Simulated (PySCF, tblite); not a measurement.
# C3H8GaN: infrared bands, NMR shifts, spin-spin couplings, electronic excitations and core binding energies in gas and solvents, part 3 of 3

tblite 0.8.0 and PySCF 2.14.0. Atoms count from 0. Earlier steps stand in the parts before.

## Step 10: Nuclear shieldings: PBE0/pcSseg-1 in cyclohexane

What the job is given:

```
{"job": {"kind": "nmr", "xc": "PBE0", "basis": "pcSseg-1", "solvent": "cyclohexane", "pop": true}, "charge": 0, "multiplicity": 1}
C      2.890120    -0.779541    -0.007508
C      1.571209    -0.226345     0.214933
N      0.522735     0.216054     0.393983
Ga    -1.425305     1.085538     0.752701
C     -2.502603    -0.046886    -0.471437
H      2.806101    -1.817426    -0.359963
H      3.422196    -0.184445    -0.763299
H      3.463033    -0.764675     0.930694
H     -1.057151     2.556493     0.295499
H     -1.480968     0.789756     2.307413
H     -2.172990     0.054401    -1.517318
H     -3.559941     0.262227    -0.428925
H     -2.459442    -1.111193    -0.192300
```

With the program's defaults for keys left out, this is: GIAO PBE0/pcSseg-1 NMR shielding, non-relativistic, IEF-PCM cyclohexane.

The log of the run:

```text
coarse grid: 47856 points
cycle   1  E = -2097.9290501549  dE = -3.598e-01  |g| = 1.007e+00  |ddm| = 3.171e+00
cycle   2  E = -2097.8073267374  dE =  1.217e-01  |g| = 1.285e+00  |ddm| = 1.083e+00
cycle   3  E = -2098.0145686503  dE = -2.072e-01  |g| = 3.116e-01  |ddm| = 7.346e-01
cycle   4  E = -2098.0335032856  dE = -1.893e-02  |g| = 8.726e-02  |ddm| = 1.929e-01
cycle   5  E = -2098.0348677917  dE = -1.365e-03  |g| = 7.185e-03  |ddm| = 5.447e-02
cycle   6  E = -2098.0348785742  dE = -1.078e-05  |g| = 2.547e-03  |ddm| = 7.470e-03
cycle   7  E = -2098.0348800794  dE = -1.505e-06  |g| = 3.849e-04  |ddm| = 1.745e-03
final grid: 100888 points
cycle   8  E = -2098.0348636869  dE =  2.643e-08  |g| = 5.965e-04  |ddm| = 9.802e-04
cycle   9  E = -2098.0348634479  dE =  2.390e-07  |g| = 1.241e-03  |ddm| = 1.021e-03
cycle  10  E = -2098.0348637562  dE = -3.082e-07  |g| = 1.438e-04  |ddm| = 6.729e-04
cycle  11  E = -2098.0348637597  dE = -3.580e-09  |g| = 1.741e-05  |ddm| = 7.900e-05
cycle  12  E = -2098.0348637598  dE = -4.820e-11  |g| = 3.239e-06  |ddm| = 1.130e-05
converged SCF energy = -2098.0348637598

GIAO shielding tensors (ppm)
atom      isotropic    diamagn.    paramagn.     s11        s22        s33       span
  0 C      183.113     248.860     -65.746    174.204    174.239    200.897     26.693
  1 C       57.069     270.968    -213.898    -53.779    -53.311    278.298    332.077
  2 N       17.493     339.741    -322.248   -138.487   -133.862    324.828    463.316
  3 Ga    1459.822    2637.397   -1177.575   1383.238   1443.165   1553.064    169.826
  4 C      193.864     252.636     -58.771    187.078    192.043    202.471     15.393
  5 H       29.018      27.638       1.380     24.109     27.015     35.930     11.821
  6 H       29.001      26.672       2.329     24.153     26.831     36.018     11.865
  7 H       28.989      25.660       3.329     24.123     26.773     36.071     11.948
  8 H       27.051      28.939      -1.887     20.925     23.445     36.784     15.859
  9 H       27.054      28.866      -1.811     20.929     23.432     36.802     15.873
 10 H       31.527      31.890      -0.364     27.025     28.942     38.614     11.588
 11 H       31.800      28.329       3.471     27.159     28.117     40.124     12.965
 12 H       31.524      31.709      -0.185     27.027     28.915     38.629     11.602
```

Run time: 30 s. Hardware: 1 thread of Arm Neoverse N1, shared host; peak memory 1.1 GiB.

In short: δ C1 127.8, C0 1.7, C4 -9.0, N2 249.4, H8 4.20, H5 2.25 ppm (means over like atoms).

## Step 11: NMR shieldings: PBE0/pcSseg-1 in water

The job, as its differences from that of step 10:

```diff
@@ -1,2 +1,2 @@
-{"job": {"kind": "nmr", "xc": "PBE0", "basis": "pcSseg-1", "solvent": "cyclohexane", "pop": true}, "charge": 0, "multiplicity": 1}
+{"job": {"kind": "nmr", "xc": "PBE0", "basis": "pcSseg-1", "solvent": "water", "pop": false}, "charge": 0, "multiplicity": 1}
 C      2.890120    -0.779541    -0.007508
```

Level: GIAO PBE0/pcSseg-1 NMR shielding, non-relativistic, IEF-PCM water.

The log of the run:

```text
coarse grid: 47856 points
cycle   1  E = -2097.9441133718  dE = -3.745e-01  |g| = 9.998e-01  |ddm| = 3.172e+00
cycle   2  E = -2097.8475940110  dE =  9.652e-02  |g| = 1.230e+00  |ddm| = 1.040e+00
cycle   3  E = -2098.0313478699  dE = -1.838e-01  |g| = 2.487e-01  |ddm| = 6.814e-01
cycle   4  E = -2098.0429182120  dE = -1.157e-02  |g| = 8.680e-02  |ddm| = 1.605e-01
cycle   5  E = -2098.0442850867  dE = -1.367e-03  |g| = 6.363e-03  |ddm| = 5.124e-02
cycle   6  E = -2098.0442922450  dE = -7.158e-06  |g| = 2.410e-03  |ddm| = 6.693e-03
final grid: 100888 points
cycle   7  E = -2098.0442757484  dE =  6.614e-08  |g| = 2.497e-03  |ddm| = 3.186e-03
cycle   8  E = -2098.0442755413  dE =  2.071e-07  |g| = 2.660e-03  |ddm| = 3.093e-03
cycle   9  E = -2098.0442771991  dE = -1.658e-06  |g| = 4.251e-04  |ddm| = 1.644e-03
cycle  10  E = -2098.0442772365  dE = -3.743e-08  |g| = 1.289e-05  |ddm| = 2.128e-04
cycle  11  E = -2098.0442772365  dE = -3.092e-11  |g| = 6.095e-06  |ddm| = 1.879e-05
converged SCF energy = -2098.0442772365

GIAO shielding tensors (ppm)
atom      isotropic    diamagn.    paramagn.     s11        s22        s33       span
  0 C      183.185     248.938     -65.753    173.414    173.442    202.700     29.286
  1 C       52.675     270.994    -218.319    -60.596    -60.055    278.677    339.273
  2 N       31.054     339.800    -308.746   -118.844   -113.607    325.613    444.456
  3 Ga    1471.105    2637.255   -1166.151   1393.491   1439.694   1580.129    186.638
  4 C      194.511     252.951     -58.440    187.801    193.056    202.677     14.876
  5 H       28.768      27.293       1.475     23.824     26.664     35.816     11.991
  6 H       28.760      26.311       2.449     23.878     26.497     35.904     12.026
  7 H       28.754      25.276       3.478     23.854     26.448     35.960     12.106
  8 H       27.301      29.319      -2.018     21.158     23.718     37.028     15.869
  9 H       27.305      29.244      -1.940     21.163     23.706     37.045     15.882
 10 H       31.463      31.881      -0.418     26.905     28.851     38.634     11.729
 11 H       31.790      28.214       3.576     27.056     28.107     40.206     13.151
 12 H       31.461      31.694      -0.233     26.908     28.825     38.651     11.742
```

Wall time 25 s (1 thread of Arm Neoverse N1, shared host); peak memory 1 GiB.

This run: δ C1 132.8, C0 2.3, C4 -9.0, N2 237.5, H8 3.94, H5 2.48 ppm (means over like atoms).

## Step 12: TDDFT and polarisability: CAM-B3LYP/def2-SVPD in cyclohexane

The job, as its differences from that of step 11:

```diff
@@ -1,2 +1,2 @@
-{"job": {"kind": "nmr", "xc": "PBE0", "basis": "pcSseg-1", "solvent": "water", "pop": false}, "charge": 0, "multiplicity": 1}
+{"job": {"kind": "uv", "xc": "CAM-B3LYP", "basis": "def2-SVPD", "solvent": "cyclohexane", "nstates": 6, "ntriplets": 0}, "charge": 0, "multiplicity": 1}
 C      2.890120    -0.779541    -0.007508
```

With the program's defaults for keys left out, this is: TDDFT CAM-B3LYP/def2-SVPD, vertical, IEF-PCM cyclohexane (non-equilibrium linear response), core orbitals frozen in the response.

The log of the run:

```text
coarse grid: 47856 points
cycle   1  E = -2098.3039893621  dE = -3.001e-01  |g| = 6.240e-01  |ddm| = 5.029e+00
cycle   2  E = -2098.2472340814  dE =  5.676e-02  |g| = 8.616e-01  |ddm| = 1.382e+00
cycle   3  E = -2098.3750831968  dE = -1.278e-01  |g| = 1.381e-01  |ddm| = 8.769e-01
cycle   4  E = -2098.3785488622  dE = -3.466e-03  |g| = 4.715e-02  |ddm| = 1.561e-01
cycle   5  E = -2098.3789630867  dE = -4.142e-04  |g| = 6.628e-03  |ddm| = 6.371e-02
cycle   6  E = -2098.3789714104  dE = -8.324e-06  |g| = 2.316e-03  |ddm| = 1.171e-02
final grid: 100888 points
cycle   7  E = -2098.3789360459  dE = -1.918e-07  |g| = 2.352e-03  |ddm| = 7.384e-03
cycle   8  E = -2098.3789357511  dE =  2.947e-07  |g| = 2.726e-03  |ddm| = 5.414e-03
cycle   9  E = -2098.3789371988  dE = -1.448e-06  |g| = 4.296e-04  |ddm| = 2.982e-03
cycle  10  E = -2098.3789372387  dE = -3.987e-08  |g| = 4.857e-05  |ddm| = 3.655e-04
cycle  11  E = -2098.3789372392  dE = -5.407e-10  |g| = 2.423e-05  |ddm| = 1.166e-04
converged SCF energy = -2098.3789372392

Static polarisability (au): isotropic 86.207, principal 74.766 81.461 102.393

Singlet excitations
state   eV       nm        f      main configurations
  1   6.6500    186.4   0.12601   H->L+1 0.66, H->L 0.20, H->L+3 0.08
  2   6.7224    184.4   0.00751   H-1->L+1 0.79
  3   6.7303    184.2   0.00110   H->L+2 0.91
  4   6.9016    179.6   0.05013   H->L+4 0.29, H-1->L+2 0.25, H->L+3 0.22
  5   6.9896    177.4   0.03976   H-1->L+2 0.43, H->L 0.34
  6   7.0564    175.7   0.11833   H-1->L 0.57, H-1->L+4 0.35
```

It took 44 s on 1 thread of Arm Neoverse N1, shared host; peak memory 1.1 GiB.

Key values: HOMO -8.49 eV, LUMO 0.74 eV; lowest singlet 6.65 eV.

## Step 13: Comparing the runs: NMR shifts

Shifts (ppm) of some atoms, chosen among heavy atoms and hydrogens apart, means over like atoms, with basis size and wall time:

```
                         run     C1   C0    C4    H8    H5     N2  Ga3  functions   time
               PBE0/pcSseg-1  124.4  1.4  -9.0  4.40  2.10  258.7  259        149   29 s
            wB97X-D/pcSseg-2  127.3  1.2  -9.1  4.38  2.00  257.2  266        319  2 min
PBE0/pcSseg-1 in cyclohexane  127.8  1.7  -9.0  4.20  2.25  249.4  242        149   30 s
      PBE0/pcSseg-1 in water  132.8  2.3  -9.0  3.94  2.48  237.5  222        149   25 s
```

The continuum's effect on the ground state:

```
    solvent      ε  polarisation energy (Eh)  μ (D)
cyclohexane   2.02                   -0.0075   8.11
      water  78.36                   -0.0194   8.96
```

## Step 14: Comparing the runs: electronic excitations

Excitations and ground-state properties, with basis size and wall time:

```
                               run  lowest singlet (eV)  brightest (eV)      f  gap (eV)  α (Å³)  μ (D)  functions     time
               CAM-B3LYP/def2-SVPD                 6.29            6.54  0.135      8.65   11.54   7.52        182  2.1 min
CAM-B3LYP/def2-SVPD in cyclohexane                 6.65            6.65  0.126      9.24   12.77   8.18        182     44 s
```

## Step 15: Results

What follows sums up all 3 parts.

| quantity | value |
| --- | --- |
| strongest single infrared mode (GFN2-xTB) | 1771 cm⁻¹, 522 km/mol |
| zero-point energy (GFN2-xTB) | 57.4 kcal/mol |
| point group | C1 |
| rotational constants (main isotopes) | 8.30, 1.21, 1.09 GHz |
| 13C shifts against TMS (PBE0/pcSseg-1) | 124.4, 1.4, -9.0 ppm |
| 1H shifts against TMS (PBE0/pcSseg-1, means over atoms taken as alike) | 4.40, 2.10, -0.35 ppm |
| 15N shifts against NH3 (PBE0/pcSseg-1) | 258.7 ppm |
| 71Ga shifts against GaH4- (PBE0/pcSseg-1) | 259 ppm |
| largest coupling of the table (B3LYP/pcSseg-1+pcJ-1) | 1J(C,H) C0–H5, 144.4 Hz |
| lowest singlet (CAM-B3LYP/def2-SVPD) | 6.29 eV (197 nm), f = 0.000 |
| brightest single state of those computed | state 4, 6.54 eV, f = 0.135 |
| lowest triplet | 5.90 eV |
| vertical ionisation energy (ΔSCF) | 9.11 eV |
| C1s binding energies, SCAN/pcX-2 (standing for 2 of 3 atoms) | C0 293.37, C4 288.93 eV |
| N1s binding energies, SCAN/pcX-2 | N2 406.21 eV |
| range of the shift of Ga3 (PBE0/pcSseg-1 runs) | 222 to 259 ppm |
| range of the lowest singlet | 6.29 to 6.65 eV |

In words: All 33 modes are real, so the xTB geometry is a minimum. The strongest single mode, at 1771 cm⁻¹, moves mainly H9 and H8. GFN2-xTB is a fitted tight-binding method: band positions and strengths are rough. Its intensities can rank the bands wrongly. Over 5 steps the energy fell by 0.245 eV; of the close pairs, N2–Ga3 changed most, 1.961 to 2.163 Å (PBE0/def2-SVP). No frequency check was run at this level, so the end point may be a saddle. At PBE0/pcSseg-1: Shielding is most anisotropic at N2 (span 478 ppm, paramagnetic term -333 ppm). In the run at B3LYP/pcSseg-1+pcJ-1, the largest coupling of the table is C0–H5 (mean over like pairs), 144.4 Hz, of which the Fermi-contact term gives 142.8 Hz. The first singlet state (HOMO→LUMO+2 0.71, HOMO−1→LUMO+1 0.23) lies at 6.29 eV and is dark; of the 10 states computed, the strongest absorption comes from state 4 at 6.54 eV (the last state computed is bright too, and its partners may lie past the list). The lowest triplet lies 0.39 eV below the lowest singlet (triplets in Tamm-Dancoff, singlets in full TDDFT). The orbital energy would give 8.27 eV for ionisation, ΔSCF gives 9.11 eV. C0 (methyl carbon α to a nitrile) binds its C1s electron 4.44 eV more tightly than C4 (methyl carbon bonded to Ga). Only 2 of the 3 C atoms are covered by sound results. The lowest singlet runs from 6.29 eV (CAM-B3LYP/def2-SVPD) to 6.65 eV (CAM-B3LYP/def2-SVPD in cyclohexane), while the orbital gap spans 8.65 to 9.24 eV. The lowest state need not be the same one in every run. The runs solved for a few states only, so the brightest column depends on that window. Spin-orbit coupling is left out, which matters for shieldings and couplings at and beside the heavy atoms.
